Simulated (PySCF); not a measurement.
# How the numerical set-up moves the result for BeH, part 3 of 4

PySCF 2.14.0; each run moves one setting of the base script, with the edits that it forces. The steps go on from the part before.

### 5 Ano-rcc-vdzp (X2C on)

Variant 3 changes basis set: minao → ano-rcc-vdzp; spin-free X2C: off → on.

Contents of input.py:

```python
from pyscf import gto, scf
from pyscf.geomopt.geometric_solver import optimize

mol = gto.M(
    atom='Be 0 0 0; H 0 0 1.216',
    basis='ano-rcc-vdzp',
    charge=0,
    spin=1,
    verbose=4,
)
mf = scf.ROHF(mol)
mf = mf.sfx2c1e()
mf.kernel()
mol_eq = optimize(mf, maxsteps=30)
print('optimised geometry (angstrom)')
print(mol_eq.tostring('raw'))
print('orbital energies (hartree):', mf.mo_energy[..., max(0, mol.nelec[1]-3):mol.nelec[0]+3].round(4))
```

Run with:

```bash
$ OMP_NUM_THREADS=1 python input.py
```

The log of the run:

```text
[... 14 set-up lines left out, the same as in an earlier log ...]
number of shells = 5
number of NR pGTOs = 81
number of NR cGTOs = 19
basis = ano-rcc-vdzp
[... 22 set-up lines left out, the same as in an earlier log ...]
init E= -15.0956947384105
  HOMO = -0.0854361359726461  LUMO = 0.0749387784640663  gap/eV = 4.36402
cycle= 1 E= -15.1162953915578  delta_E= -0.0206  |g|= 0.102  |ddm|= 1.11
  HOMO = -0.123149382674815  LUMO = 0.0816951474310528  gap/eV = 5.57410
cycle= 2 E= -15.1407443320876  delta_E= -0.0244  |g|= 0.0474  |ddm|= 0.254
  HOMO = -0.10731918285906  LUMO = 0.0941672256571874  gap/eV = 5.48272
cycle= 3 E= -15.1465776835338  delta_E= -0.00583  |g|= 0.00709  |ddm|= 0.17
  HOMO = -0.105647184039719  LUMO = 0.093809656982525  gap/eV = 5.42750
cycle= 4 E= -15.1466310156091  delta_E= -5.33e-05  |g|= 0.00146  |ddm|= 0.0142
  HOMO = -0.105305396382578  LUMO = 0.0939082435435978  gap/eV = 5.42088
cycle= 5 E= -15.1466337980572  delta_E= -2.78e-06  |g|= 0.000174  |ddm|= 0.00371
  HOMO = -0.105260807140364  LUMO = 0.0939403690689843  gap/eV = 5.42054
cycle= 6 E= -15.1466338259977  delta_E= -2.79e-08  |g|= 2.38e-05  |ddm|= 0.000863
  HOMO = -0.105280570673012  LUMO = 0.0939351516600679  gap/eV = 5.42094
cycle= 7 E= -15.1466338267383  delta_E= -7.41e-10  |g|= 3.42e-06  |ddm|= 0.00015
  HOMO = -0.105281631126075  LUMO = 0.0939351467279607  gap/eV = 5.42096
Extra cycle  E= -15.1466338267505  delta_E= -1.23e-11  |g|= 1.02e-06  |ddm|= 1.2e-05
converged SCF energy = -15.1466338267505
Create scanner for <class 'pyscf.grad.rohf.Gradients'>
Create scanner for <class 'pyscf.x2c.sfx2c1e.sfX2C1eROHF'>
input.py

Current date and time:

#|     Arguments passed to driver run_optimizer():      |#
logIni                    <dir>
maxiter                   30
----------------------------------------------------------
Custom engine selected.
Bonds will be generated from interatomic distances less than 1.20 times sum of covalent radii
6 internal coordinates being used (instead of 6 Cartesians)
Internal coordinate system (atoms numbered from 1):
Distance 1-2
Translation-X 1-2
Translation-Y 1-2
Translation-Z 1-2
Rotation-A 1-2
Rotation-B 1-2
Rotation-C 1-2
> ===== Optimization Info: ====
> Job type: Energy minimization
> Maximum number of optimization cycles: 30
> Initial / maximum trust radius (Angstrom): 0.100 / 0.300
> Convergence Criteria:
> Will converge when all 5 criteria are reached:
>  |Delta-E| < 1.00e-06
>  RMS-Grad  < 3.00e-04
>  Max-Grad  < 4.50e-04
>  RMS-Disp  < 1.20e-03
>  Max-Disp  < 1.80e-03
> === End Optimization Info ===

Geometry optimization cycle 1
Cartesian coordinates (Angstrom)
 Atom        New coordinates             dX        dY        dZ
  Be   0.000000   0.000000   0.000000    0.000000  0.000000  0.000000
   H   0.000000   0.000000   1.216000    0.000000  0.000000  0.000000

WARN: Mole.unit (angstrom) is changed to Bohr

New geometry
   1 Be     0.000000000000   0.000000000000   0.000000000000 AA    0.000000000000   0.000000000000   0.000000000000 Bohr
   2 H      0.000000000000   0.000000000000   1.216000000000 AA    0.000000000000   0.000000000000   2.297906967471 Bohr

******** <class 'pyscf.scf.hf.sfX2C1eROHF_Scanner'> ********
method = sfX2C1eROHF_Scanner
initial guess = minao
damping factor = 0
level_shift factor = 0
DIIS = <class 'pyscf.scf.diis.CDIIS'>
diis_start_cycle = 1
diis_space = 8
diis_damp = 0
SCF conv_tol = 1e-09
SCF conv_tol_grad = None
SCF max_cycles = 50
direct_scf = True
direct_scf_tol = 1e-13
num. doubly occ = 2  num. singly occ = 1

******** <class 'pyscf.x2c.sfx2c1e.SpinFreeX2CHelper'> ********
approx = 1e
xuncontract = 1
Set gradient conv threshold to 3.16228e-05
init E= -15.1466338267505
  HOMO = -0.105281866020024  LUMO = 0.0939350443461073  gap/eV = 5.42097
cycle= 1 E= -15.1466338267517  delta_E= -1.13e-12  |g|= 3.43e-07  |ddm|= 2.54e-06
  HOMO = -0.105281904460836  LUMO = 0.0939350194367766  gap/eV = 5.42097
Extra cycle  E= -15.1466338267518  delta_E= -1.28e-13  |g|= 1.14e-07  |ddm|= 8.6e-07
converged SCF energy = -15.1466338267518

******** <class 'pyscf.grad.rhf.Gradients_Scanner'> for <class 'pyscf.scf.hf.sfX2C1eROHF_Scanner'> ********
unit = Eh/Bohr
--------------- sfX2C1eROHF_Scanner gradients ---------------
         x                y                z
0 Be     0.0000000000     0.0000000000     0.0539477445
1 H    -0.0000000000    -0.0000000000    -0.0539477445
----------------------------------------------
cycle 1: E = -15.1466338268  dE = -15.1466  norm(grad) = 0.0762936
Step    0 : Gradient = 5.395e-02/5.395e-02 (rms/max) Energy = -15.1466338268
Hessian Eigenvalues: 5.00000e-02 5.00000e-02 5.00000e-02 ... 5.00000e-02 5.00000e-02 2.35333e-01

Geometry optimization cycle 2
Cartesian coordinates (Angstrom)
 Atom        New coordinates             dX        dY        dZ
  Be  -0.000000  -0.000000  -0.060654   -0.000000 -0.000000 -0.060654
   H   0.000000   0.000000   1.276654    0.000000  0.000000  0.060654
New geometry
   1 Be    -0.000000000042  -0.000000000013  -0.060654294464 AA   -0.000000000080  -0.000000000024  -0.114620004815 Bohr
   2 H      0.000000000042   0.000000000013   1.276654294464 AA    0.000000000080   0.000000000024   2.412526972287 Bohr

******** <class 'pyscf.scf.hf.sfX2C1eROHF_Scanner'> ********
method = sfX2C1eROHF_Scanner
initial guess = minao
damping factor = 0
level_shift factor = 0
DIIS = <class 'pyscf.scf.diis.CDIIS'>
diis_start_cycle = 1
diis_space = 8
diis_damp = 0
SCF conv_tol = 1e-09
SCF conv_tol_grad = None
SCF max_cycles = 50
direct_scf = True
direct_scf_tol = 1e-13
num. doubly occ = 2  num. singly occ = 1

******** <class 'pyscf.x2c.sfx2c1e.SpinFreeX2CHelper'> ********
approx = 1e
xuncontract = 1
Set gradient conv threshold to 3.16228e-05
init E= -15.1308322832839
  HOMO = -0.115230610932326  LUMO = 0.0848653886387372  gap/eV = 5.44489
cycle= 1 E= -15.1527563496952  delta_E= -0.0219  |g|= 0.0127  |ddm|= 0.0893
  HOMO = -0.107655883118375  LUMO = 0.09364750332034  gap/eV = 5.47774
cycle= 2 E= -15.1528697324457  delta_E= -0.000113  |g|= 0.00283  |ddm|= 0.0225
  HOMO = -0.109045484419183  LUMO = 0.0922100944962298  gap/eV = 5.47644
cycle= 3 E= -15.1528777123006  delta_E= -7.98e-06  |g|= 0.000442  |ddm|= 0.00972
  HOMO = -0.109053565694496  LUMO = 0.0922166713382359  gap/eV = 5.47684
cycle= 4 E= -15.1528779349214  delta_E= -2.23e-07  |g|= 4.23e-05  |ddm|= 0.00184
  HOMO = -0.109056986966362  LUMO = 0.0922145204984884  gap/eV = 5.47688
cycle= 5 E= -15.152877936655  delta_E= -1.73e-09  |g|= 5.5e-06  |ddm|= 0.000108
  HOMO = -0.109056972001059  LUMO = 0.0922145416739852  gap/eV = 5.47688
cycle= 6 E= -15.1528779366851  delta_E= -3.01e-11  |g|= 6.78e-07  |ddm|= 2.94e-05
  HOMO = -0.109057046852966  LUMO = 0.0922145500462224  gap/eV = 5.47688
Extra cycle  E= -15.1528779366854  delta_E= -3.87e-13  |g|= 1.42e-07  |ddm|= 2.99e-06
converged SCF energy = -15.1528779366854

******** <class 'pyscf.grad.rhf.Gradients_Scanner'> for <class 'pyscf.scf.hf.sfX2C1eROHF_Scanner'> ********
unit = Eh/Bohr
--------------- sfX2C1eROHF_Scanner gradients ---------------
         x                y                z
0 Be    -0.0000000000     0.0000000000     0.0044775128
1 H     0.0000000000    -0.0000000000    -0.0044775128
----------------------------------------------
cycle 2: E = -15.1528779367  dE = -0.00624411  norm(grad) = 0.00633216
Step    1 : Displace = 6.065e-02/6.065e-02 (rms/max) Trust = 1.000e-01 (=) Grad = 4.478e-03/4.478e-03 (rms/max) E (change) = -15.1528779367 (-6.244e-03) Quality = 1.010
Hessian Eigenvalues: 5.00000e-02 5.00000e-02 5.00000e-02 ... 5.00000e-02 5.00000e-02 2.15801e-01

Geometry optimization cycle 3
Cartesian coordinates (Angstrom)
 Atom        New coordinates             dX        dY        dZ
  Be  -0.000000  -0.000000  -0.066144    0.000000 -0.000000 -0.005490
   H   0.000000   0.000000   1.282144   -0.000000  0.000000  0.005490
New geometry
   1 Be    -0.000000000004  -0.000000000023  -0.066144068210 AA   -0.000000000008  -0.000000000043  -0.124994173681 Bohr
   2 H      0.000000000004   0.000000000023   1.282144068210 AA    0.000000000008   0.000000000043   2.422901141152 Bohr

******** <class 'pyscf.scf.hf.sfX2C1eROHF_Scanner'> ********
method = sfX2C1eROHF_Scanner
initial guess = minao
damping factor = 0
level_shift factor = 0
DIIS = <class 'pyscf.scf.diis.CDIIS'>
diis_start_cycle = 1
diis_space = 8
diis_damp = 0
SCF conv_tol = 1e-09
SCF conv_tol_grad = None
SCF max_cycles = 50
direct_scf = True
direct_scf_tol = 1e-13
num. doubly occ = 2  num. singly occ = 1

******** <class 'pyscf.x2c.sfx2c1e.SpinFreeX2CHelper'> ********
approx = 1e
xuncontract = 1
Set gradient conv threshold to 3.16228e-05
init E= -15.1508667696922
  HOMO = -0.110008853317599  LUMO = 0.0912838723666535  gap/eV = 5.47745
cycle= 1 E= -15.1529342453482  delta_E= -0.00207  |g|= 0.00113  |ddm|= 0.00794
  HOMO = -0.109318657265059  LUMO = 0.0921630378136714  gap/eV = 5.48260
cycle= 2 E= -15.152935192645  delta_E= -9.47e-07  |g|= 0.00025  |ddm|= 0.00201
  HOMO = -0.109450121512433  LUMO = 0.092023103501408  gap/eV = 5.48237
cycle= 3 E= -15.1529352554531  delta_E= -6.28e-08  |g|= 3.92e-05  |ddm|= 0.000864
  HOMO = -0.10945106548677  LUMO = 0.0920237728011117  gap/eV = 5.48241
cycle= 4 E= -15.1529352572275  delta_E= -1.77e-09  |g|= 4.07e-06  |ddm|= 0.000159
  HOMO = -0.109451181967681  LUMO = 0.0920236867870353  gap/eV = 5.48241
cycle= 5 E= -15.1529352572439  delta_E= -1.64e-11  |g|= 4.16e-07  |ddm|= 8.95e-06
  HOMO = -0.109451210421128  LUMO = 0.0920236908805246  gap/eV = 5.48241
Extra cycle  E= -15.152935257244  delta_E= -1.49e-13  |g|= 1.09e-07  |ddm|= 1.66e-06
converged SCF energy = -15.152935257244

******** <class 'pyscf.grad.rhf.Gradients_Scanner'> for <class 'pyscf.scf.hf.sfX2C1eROHF_Scanner'> ********
unit = Eh/Bohr
--------------- sfX2C1eROHF_Scanner gradients ---------------
         x                y                z
0 Be    -0.0000000000     0.0000000000     0.0010731347
1 H     0.0000000000    -0.0000000000    -0.0010731347
----------------------------------------------
cycle 3: E = -15.1529352572  dE = -5.73206e-05  norm(grad) = 0.00151764
Step    2 : Displace = 5.490e-03/5.490e-03 (rms/max) Trust = 1.414e-01 (+) Grad = 1.073e-03/1.073e-03 (rms/max) E (change) = -15.1529352572 (-5.732e-05) Quality = 1.234
Hessian Eigenvalues: 5.00000e-02 5.00000e-02 5.00000e-02 ... 5.00000e-02 5.00000e-02 1.64080e-01

Geometry optimization cycle 4
Cartesian coordinates (Angstrom)
 Atom        New coordinates             dX        dY        dZ
  Be   0.000000  -0.000000  -0.067875    0.000000 -0.000000 -0.001730
   H  -0.000000   0.000000   1.283875   -0.000000  0.000000  0.001730
New geometry
   1 Be     0.000000000027  -0.000000000078  -0.067874565356 AA    0.000000000052  -0.000000000148  -0.128264339347 Bohr
   2 H     -0.000000000027   0.000000000078   1.283874565356 AA   -0.000000000052   0.000000000148   2.426171306817 Bohr

******** <class 'pyscf.scf.hf.sfX2C1eROHF_Scanner'> ********
method = sfX2C1eROHF_Scanner
initial guess = minao
damping factor = 0
level_shift factor = 0
DIIS = <class 'pyscf.scf.diis.CDIIS'>
diis_start_cycle = 1
diis_space = 8
diis_damp = 0
SCF conv_tol = 1e-09
SCF conv_tol_grad = None
SCF max_cycles = 50
direct_scf = True
direct_scf_tol = 1e-13
num. doubly occ = 2  num. singly occ = 1

******** <class 'pyscf.x2c.sfx2c1e.SpinFreeX2CHelper'> ********
approx = 1e
xuncontract = 1
Set gradient conv threshold to 3.16228e-05
init E= -15.1522852265621
  HOMO = -0.109753077350651  LUMO = 0.0917270655028259  gap/eV = 5.48255
cycle= 1 E= -15.1529387599558  delta_E= -0.000654  |g|= 0.000356  |ddm|= 0.00249
  HOMO = -0.109535280154747  LUMO = 0.0920064911083655  gap/eV = 5.48423
cycle= 2 E= -15.1529388541767  delta_E= -9.42e-08  |g|= 7.86e-05  |ddm|= 0.000631
  HOMO = -0.109576857744247  LUMO = 0.0919621366917752  gap/eV = 5.48416
cycle= 3 E= -15.1529388603911  delta_E= -6.21e-09  |g|= 1.23e-05  |ddm|= 0.000271
  HOMO = -0.109577190315983  LUMO = 0.0919623331892468  gap/eV = 5.48417
cycle= 4 E= -15.1529388605666  delta_E= -1.76e-10  |g|= 1.29e-06  |ddm|= 4.99e-05
  HOMO = -0.109577199318271  LUMO = 0.0919623246039321  gap/eV = 5.48417
Extra cycle  E= -15.1529388605681  delta_E= -1.5e-12  |g|= 3.83e-07  |ddm|= 1.92e-06
converged SCF energy = -15.1529388605681

******** <class 'pyscf.grad.rhf.Gradients_Scanner'> for <class 'pyscf.scf.hf.sfX2C1eROHF_Scanner'> ********
unit = Eh/Bohr
--------------- sfX2C1eROHF_Scanner gradients ---------------
         x                y                z
0 Be    -0.0000000000     0.0000000000     0.0000311199
1 H     0.0000000000    -0.0000000000    -0.0000311199
----------------------------------------------
cycle 4: E = -15.1529388606  dE = -3.60332e-06  norm(grad) = 4.40102e-05
Step    3 : Displace = 1.730e-03/1.730e-03 (rms/max) Trust = 2.000e-01 (+) Grad = 3.112e-05/3.112e-05 (rms/max) E (change) = -15.1529388606 (-3.603e-06) Quality = 1.027
Hessian Eigenvalues: 5.00000e-02 5.00000e-02 5.00000e-02 ... 5.00000e-02 5.00000e-02 1.59321e-01

Geometry optimization cycle 5
Cartesian coordinates (Angstrom)
 Atom        New coordinates             dX        dY        dZ
  Be   0.000000  -0.000000  -0.067926    0.000000 -0.000000 -0.000052
   H  -0.000000   0.000000   1.283926   -0.000000  0.000000  0.000052
New geometry
   1 Be     0.000000000078  -0.000000000121  -0.067926246905 AA    0.000000000147  -0.000000000230  -0.128362003320 Bohr
   2 H     -0.000000000078   0.000000000121   1.283926246905 AA   -0.000000000147   0.000000000230   2.426268970790 Bohr

******** <class 'pyscf.scf.hf.sfX2C1eROHF_Scanner'> ********
method = sfX2C1eROHF_Scanner
initial guess = minao
damping factor = 0
level_shift factor = 0
DIIS = <class 'pyscf.scf.diis.CDIIS'>
diis_start_cycle = 1
diis_space = 8
diis_damp = 0
SCF conv_tol = 1e-09
SCF conv_tol_grad = None
SCF max_cycles = 50
direct_scf = True
direct_scf_tol = 1e-13
num. doubly occ = 2  num. singly occ = 1

******** <class 'pyscf.x2c.sfx2c1e.SpinFreeX2CHelper'> ********
approx = 1e
xuncontract = 1
Set gradient conv threshold to 3.16228e-05
init E= -15.1529193340964
  HOMO = -0.109586239677821  LUMO = 0.0919534413079186  gap/eV = 5.48417
cycle= 1 E= -15.1529388635235  delta_E= -1.95e-05  |g|= 1.07e-05  |ddm|= 7.44e-05
  HOMO = -0.109579750380611  LUMO = 0.0919617928673603  gap/eV = 5.48422
cycle= 2 E= -15.1529388636086  delta_E= -8.52e-11  |g|= 2.37e-06  |ddm|= 1.9e-05
  HOMO = -0.109580772943759  LUMO = 0.0919607028127711  gap/eV = 5.48422
Extra cycle  E= -15.1529388636139  delta_E= -5.29e-12  |g|= 7.02e-07  |ddm|= 6.71e-06
converged SCF energy = -15.1529388636139

******** <class 'pyscf.grad.rhf.Gradients_Scanner'> for <class 'pyscf.scf.hf.sfX2C1eROHF_Scanner'> ********
unit = Eh/Bohr
--------------- sfX2C1eROHF_Scanner gradients ---------------
         x                y                z
0 Be    -0.0000000000    -0.0000000000     0.0000001046
1 H     0.0000000000     0.0000000000    -0.0000001046
----------------------------------------------
cycle 5: E = -15.1529388636  dE = -3.04583e-09  norm(grad) = 1.47924e-07
Step    4 : Displace = 5.168e-05/5.168e-05 (rms/max) Trust = 2.828e-01 (+) Grad = 1.046e-07/1.046e-07 (rms/max) E (change) = -15.1529388636 (-3.046e-09) Quality = 1.002
Hessian Eigenvalues: 5.00000e-02 5.00000e-02 5.00000e-02 ... 5.00000e-02 5.00000e-02 1.59321e-01
Converged! =D

    #| If this code has benefited your research, please support us by citing: |#
    #| Wang, L.-P.; Song, C.C. (2016) "Geometry optimization made simple with |#
    #| translation and rotation coordinates", J. Chem, Phys. 144, 214108.     |#
    #|                                     |#
optimised geometry (angstrom)
Be          0.00000000       -0.00000000       -0.06792625
H          -0.00000000        0.00000000        1.28392625
orbital energies (hartree): [-4.7023 -0.4922 -0.1053  0.0939  0.0939  0.1719]
```

Run time: 3.8 s. Hardware: 1 thread of Arm Neoverse V2, shared host; peak memory 0.14 GiB.

Outcome: at the starting geometry E(SCF) = -15.146634 Eh, 7 cycles, optimised bond 1.352 Å in 5 steps; the optimisation lowers the energy by 0.172 eV.

Along the way:

| step | energy from step 1 (hartree) |
| --- | --- |
| 1 | 0.000000 |
| 2 | -0.006244 |
| 3 | -0.006301 |
| 4 | -0.006305 |
| 5 | -0.006305 |

The bond:

| bond | before (Å) | after (Å) | change (Å) |
| --- | --- | --- | --- |
| Be1–H2 | 1.216 | 1.352 | +0.136 |

[end of part 3 of 4]
